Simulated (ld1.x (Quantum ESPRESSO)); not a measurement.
**An RRKJ potential for hafnium, from input to tests**

Do these settings give a usable potential? It is generated, then checked for transferability, scattering, ghosts and hardness.

Method: ld1.x (Quantum ESPRESSO) 7.5, PBEsol, scalar-relativistic.

### 1 The atom and the settings

Typed settings, in words:

- element: hafnium (Hf, Z = 72)
- type: norm-conserving RRKJ (Kleinman–Bylander form)
- frozen core: [Xe] 4f14
- valence charge: 4
- reference configuration: 5d2 6s2 6p0
- partial waves: 6s (bound): rc 2.75 bohr; 6p (bound, empty): rc 4.20 bohr; 5d (bound): rc 2.35 bohr
- local potential: all-electron potential smoothed inside 1.95 bohr (lloc = -1)
- core correction: a·sin(br)/r model core inside 1.35 bohr

An earlier all-electron run gives the scale for the radii.

All-electron outer shells of the reference configuration (PBEsol, scalar-relativistic, ld1.x):

| shell | level (eV) | outermost node (bohr) | outermost maximum (bohr) |
| --- | --- | --- | --- |
| 5p | -35.59 | 0.60 | 1.16 |
| 4f | -16.86 | – | 0.45 |
| 6s | -5.13 | 1.37 | 2.89 |
| 5d | -2.71 | 0.67 | 1.69 |
| 6p | -1.37 | 1.66 | 4.05 |

### 2 Generating the potential

File Hf.in:

```
 &input
   title='Hf', zed=72., rel=1, dft='PBESOL', iswitch=3,
   config='[Xe] 4f14 5d2 6s2 6p0',
   nld=3, rlderiv=4.55, eminld=-2.0, emaxld=5.0, deld=0.02
 /
 &inputp
   pseudotype=2, tm=.false., rho0=0.01, lloc=-1, rcloc=1.95,
   nlcc=.true., rcore=1.35,
   file_pseudopw='Hf.UPF', file_wfcaegen='ae.wfc', file_wfcncgen='nc.wfc', file_beta='beta', file_chi='chi'
 /
3
6S  1  0   2.00   0.00  2.75  2.75  0.0
6P  2  1   0.00   0.00  4.20  4.20  0.0
5D  3  2   2.00   0.00  2.35  2.35  0.0
 &test
   configts(1)='5d2 6s2 6p0'
 /
```

The run is started by

```
$ ld1.x < Hf.in > Hf.out
```

What the program wrote to Hf.out (without the banner and most projector matrices):

```text
     Program LD1 v.7.5
     --------------------------- All-electron run ----------------------------

     Hf
     scalar relativistic calculation

     atomic number is 72.00
     dft =PBESOL   lsd =0 sic =0 latt =0  beta=0.20 tr2=1.0E-14
     Exchange-correlation= PBESOL
                           (   1   4  10   8   0   0   0)
     mesh =1271 r(mesh) =  99.31870 a.u. xmin = -7.00 dx = 0.01250
     1 Ry =  13.60569312 eV, c = 137.03599908

     n l     nl                  e(Ry)          e(Ha)          e(eV)
     1 0     1S 1( 2.00)     -4796.7939     -2398.3969    -65263.7055
     2 0     2S 1( 2.00)      -820.3622      -410.1811    -11161.5962
     2 1     2P 1( 6.00)      -720.3752      -360.1876     -9801.2035
     3 0     3S 1( 2.00)      -186.9045       -93.4523     -2542.9654
     3 1     3P 1( 6.00)      -157.0399       -78.5200     -2136.6369
     4 0     4S 1( 2.00)       -37.6315       -18.8158      -512.0027
     4 1     4P 1( 6.00)       -27.8339       -13.9169      -378.6989
     3 2     3D 1(10.00)      -121.6905       -60.8453     -1655.6841
     5 0     5S 1( 2.00)        -4.9274        -2.4637       -67.0408
     5 1     5P 1( 6.00)        -2.6158        -1.3079       -35.5894
     4 2     4D 1(10.00)       -15.1783        -7.5891      -206.5111
     4 3     4F 1(14.00)        -1.2392        -0.6196       -16.8599
     5 2     5D 1( 2.00)        -0.1995        -0.0997        -2.7141
     6 0     6S 1( 2.00)        -0.3771        -0.1885        -5.1307
     6 1     6P 1( 0.00)        -0.1007        -0.0503        -1.3700

     final scf error:  7.2E-15 reached in  28 iterations

     Etot =  -30147.327533 Ry,  -15073.663767 Ha, -410175.286894 eV

     Ekin =   33034.001471 Ry,   16517.000736 Ha,  449450.486645 eV
     Encl =  -74387.071457 Ry,  -37193.535728 Ha,-1012087.666560 eV
     Eh   =   11811.775690 Ry,    5905.887845 Ha,  160707.395270 eV
     Exc  =    -606.033237 Ry,    -303.016619 Ha,   -8245.502249 eV

     normalization and overlap integrals

     s(1S/1S) =  1.000000  <r> =   0.0190  <r2> =    0.0005  r(max) =   0.0120
     s(2S/2S) =  1.000000  <r> =   0.0804  <r2> =    0.0076  r(max) =   0.0679
     s(2P/2P) =  1.000000  <r> =   0.0717  <r2> =    0.0063  r(max) =   0.0556
     s(3S/3S) =  1.000000  <r> =   0.2087  <r2> =    0.0498  r(max) =   0.1917
     s(3P/3P) =  1.000000  <r> =   0.2086  <r2> =    0.0504  r(max) =   0.1893
     s(4S/4S) =  1.000000  <r> =   0.4683  <r2> =    0.2477  r(max) =   0.4375
     s(4P/4P) =  1.000000  <r> =   0.4978  <r2> =    0.2820  r(max) =   0.4599
     s(3D/3D) =  1.000000  <r> =   0.1890  <r2> =    0.0419  r(max) =   0.1550
     s(5S/5S) =  1.000000  <r> =   1.1347  <r2> =    1.4492  r(max) =   1.0109
     s(5P/5P) =  1.000000  <r> =   1.3424  <r2> =    2.0513  r(max) =   1.1599
     s(4D/4D) =  1.000000  <r> =   0.5353  <r2> =    0.3325  r(max) =   0.4716
     s(4F/4F) =  1.000000  <r> =   0.6774  <r2> =    0.5955  r(max) =   0.4542
     s(5D/5D) =  1.000000  <r> =   2.5039  <r2> =    7.8670  r(max) =   1.6876
     s(6S/6S) =  1.000000  <r> =   3.4362  <r2> =   13.4643  r(max) =   2.8888
     s(6P/6P) =  1.000000  <r> =   5.0709  <r2> =   30.0624  r(max) =   4.0484

     ------------------------ End of All-electron run ------------------------

     --------------------- Generating NC pseudopotential ---------------------

      Generating local potential from pseudized AE potential:
      Matching radius rcloc =   1.9500

      Local pseudo, rcloc= 1.961 Estimated cut-off energy=     6.52 Ry

      Computing core charge for nlcc:

       r > 1.36 : true rho core
       r < 1.36 : rho core = a sin(br)/r    a=  11.41  b=   1.85

      Integrated core pseudo-charge :  12.64

      Wfc   6S  rcut= 2.782  Estimated cut-off energy=        5.65 Ry
      Using 4 Bessel functions for this wfc, rho(0) = 0.010
      This function has    0 nodes for 0 < r <    2.782

      Wfc   6P  rcut= 4.151  Estimated cut-off energy=       10.10 Ry
      This function has    0 nodes for 0 < r <    4.151

      Wfc   5D  rcut= 2.336  Estimated cut-off energy=       42.57 Ry
      This function has    0 nodes for 0 < r <    2.336

     ------------------- End of pseudopotential generation -------------------

     [... the all-electron block is printed once more ...]


     Computing logarithmic derivative in   4.55900
     Computing logarithmic derivative in   4.55900
     Computing the partial wave expansion
     R is outside the sphere for l=    0 j= 0.00
     R is outside the sphere for l=    1 j= 0.00
     R is outside the sphere for l=    2 j= 0.00

     ---------------------- Testing the pseudopotential ----------------------

     Hf
     scalar relativistic calculation

     atomic number is 72.00   valence charge is  4.00
     dft =PBESOL   lsd =0 sic =0 latt =0  beta=0.20 tr2=1.0E-14
     mesh =1271 r(mesh) =  99.31870 xmin = -7.00 dx = 0.01250

     n l     nl             e AE (Ry)        e PS (Ry)    De AE-PS (Ry)
     3 2     5D   1( 2.00)       -0.19948       -0.19948        0.00000
     1 0     6S   1( 2.00)       -0.37710       -0.37710        0.00000
     2 1     6P   1( 0.00)       -0.10069       -0.10069        0.00000

     eps = 1.7E-16  iter =  3

     Etot =  -30147.327533 Ry,  -15073.663767 Ha, -410175.286894 eV
     Etotps =   -22.940359 Ry,     -11.470180 Ha,    -312.119486 eV

     Ekin =       5.015889 Ry,       2.507944 Ha,      68.244645 eV
     Encl =     -13.667617 Ry,      -6.833808 Ha,    -185.957401 eV
     Ehrt =       4.869803 Ry,       2.434901 Ha,      66.257042 eV
     Ecxc =     -19.789879 Ry,      -9.894939 Ha,    -269.255018 eV
     (Ecc =     -17.219307 Ry,      -8.609653 Ha,    -234.280603 eV)
     Epseu=       0.631445 Ry,       0.315722 Ha,       8.591246 eV

     ---------------------- End of pseudopotential test ----------------------
```

Wall time 2.5 s (1 thread of Intel Xeon 6975P-C, shared host). (Generation and the later configuration tests together.)

All-electron and pseudo partial waves u(r) = r·R(r), from the program's wave files:

| r (bohr) | 5d AE | 5d PS | 6s AE | 6s PS |
| --- | --- | --- | --- | --- |
| 0.210 | 0.0249 | 0.0076 | -0.0519 | 0.0500 |
| 0.420 | -0.2699 | 0.0550 | 0.1517 | 0.0860 |
| 0.630 | -0.0534 | 0.1592 | -0.1238 | 0.1034 |
| 0.840 | 0.2406 | 0.3052 | -0.2781 | 0.1102 |
| 1.050 | 0.4547 | 0.4567 | -0.2351 | 0.1234 |
| 1.260 | 0.5805 | 0.5769 | -0.0881 | 0.1589 |
| 1.470 | 0.6405 | 0.6463 | 0.0860 | 0.2232 |
| 1.680 | 0.6574 | 0.6667 | 0.2466 | 0.3096 |
| 1.890 | 0.6481 | 0.6538 | 0.3773 | 0.4024 |
| 2.100 | 0.6240 | 0.6253 | 0.4751 | 0.4847 |
| 2.310 | 0.5922 | 0.5922 | 0.5425 | 0.5462 |
| 2.520 | 0.5569 | 0.5569 | 0.5843 | 0.5852 |
| 2.730 | 0.5204 | 0.5204 | 0.6051 | 0.6051 |
| 2.940 | 0.4841 | 0.4841 | 0.6093 | 0.6093 |
| 3.150 | 0.4487 | 0.4487 | 0.6008 | 0.6008 |
| 3.360 | 0.4145 | 0.4145 | 0.5826 | 0.5826 |
| 3.570 | 0.3820 | 0.3820 | 0.5576 | 0.5576 |
| 3.780 | 0.3511 | 0.3511 | 0.5277 | 0.5277 |
| 3.990 | 0.3220 | 0.3220 | 0.4950 | 0.4950 |
| 4.200 | 0.2948 | 0.2948 | 0.4606 | 0.4606 |
| 4.410 | 0.2693 | 0.2693 | 0.4257 | 0.4257 |
| 4.620 | 0.2457 | 0.2457 | 0.3912 | 0.3912 |
| 4.830 | 0.2238 | 0.2238 | 0.3577 | 0.3577 |
| 5.040 | 0.2036 | 0.2036 | 0.3257 | 0.3257 |
| 5.250 | 0.1851 | 0.1851 | 0.2955 | 0.2955 |
| 5.460 | 0.1682 | 0.1682 | 0.2673 | 0.2673 |

[end of part 1 of 2]
